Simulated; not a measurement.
I need a comparison of enthalpies under pressure of two structures of Li3Ag. Use the Python package of the program (0.2.0). Use (first run): PBE, PAW, cutoff 517 eV, Gaussian smearing of 0.1 eV.

Script `transition_li3ag.py`:
```python
# -*- coding: utf-8 -*-
'''Pressure at which two phases of Li3Ag cross.'''

import dft
import numpy as np
from tabulate import tabulate


def reo3(first, second, a):
    return (
        dft.Lattice.cubic(a)
        .space_group(221)
        .atom(first, [0, 0, 0])
        .atom(second, [0.5, 0, 0])
    )


def cu3au(A, B, a):
    return (
        dft.Lattice.cubic(a)
        .space_group(221)
        .atom(A, [0, 0, 0])
        .atom(B, [0, 0.5, 0.5])
    )


def run_phase(name, crystal, pressure=0.0):
    calc = (
        crystal.calculation()
        .functional('PBE')
        .basis(19 * dft.Ha)
        .kpoints(spacing=0.3)
        .occupations('gaussian', width=0.1)
    )
    calc = calc.relax(force_tolerance=0.03, max_steps=60, cell=True, pressure=pressure)
    return calc.run(threads=1, backend='cpu')


def volume_per_atom(outcome):
    return abs(np.linalg.det(outcome.lattice.cell_ang)) / len(outcome.lattice.sites)


def main():
    phases = {}
    phases['ReO3'] = reo3('Ag', 'Li', 4.4)
    phases['Cu3Au'] = cu3au('Ag', 'Li', 4.03)

    # H = E + PV, with 1 eV per cubic angstrom equal to 160.2 GPa
    pressures = [0, 20, 40, 60]
    enthalpy, volume = {name: [] for name in phases}, {name: [] for name in phases}
    for p in pressures:
        for name, crystal in phases.items():
            o = run_phase(name, crystal, pressure=p)
            volume[name].append(volume_per_atom(o))
            enthalpy[name].append(o.report['energy_sigma0_ev'] / len(o.lattice.sites) + p * volume[name][-1] / 160.21766)
    gap = np.array(enthalpy['Cu3Au']) - np.array(enthalpy['ReO3'])
    rows = [(p, va, vb, 1000 * d) for p, va, vb, d in zip(pressures, volume['ReO3'], volume['Cu3Au'], gap)]
    print(tabulate(rows, headers=['P (GPa)', 'V ReO3 (A^3/atom)', 'V Cu3Au (A^3/atom)', 'H(Cu3Au) - H(ReO3) (meV/atom)'], floatfmt='.4f', tablefmt='rst'))
    crossings = [p0 - g0 * (p1 - p0) / (g1 - g0) for p0, p1, g0, g1 in zip(pressures, pressures[1:], gap, gap[1:]) if g0 * g1 < 0]
    print('crossing near', [round(float(p), 1) for p in crossings], 'GPa') if crossings else print('no crossing in this range')


if __name__ == '__main__':
    main()
```

```console
$ python transition_li3ag.py
=========  ===================  ====================  ===============================
  P (GPa)    V ReO3 (A^3/atom)    V Cu3Au (A^3/atom)    H(Cu3Au) - H(ReO3) (meV/atom)
=========  ===================  ====================  ===============================
        0              33.1600               16.9750                        -408.9527
       20              18.4496               11.7363                       -1580.5130
       40              15.0057                9.9851                       -2296.9081
       60              13.1501                8.9443                       -2867.5379
=========  ===================  ====================  ===============================
no crossing in this range
```

Caveats:
- Absolute energies stand on the zero of these potentials, so only differences at equal settings mean something.
- At a fixed pressure a relaxation lowers the enthalpy F + PV, while F alone can rise.
- Only these two structures are compared, at zero temperature and with their symmetry kept; either may be hypothetical, and another phase may be lower than both. Differences under about 40 meV an atom lie within the error of mesh and functional.
- The cells are prototypes set up for this calculation and needn't exist.
- It ran for 64 s on 1 thread of Intel(R) Xeon(R) Platinum 8375C CPU @ 2.90GHz (Ice Lake), with other jobs on the host, peak memory 0.48 GiB.

(A comment or docstring line of the script was reworded after the run, the code is as it ran; lines on the test bed's own set-up are left out of the output.)
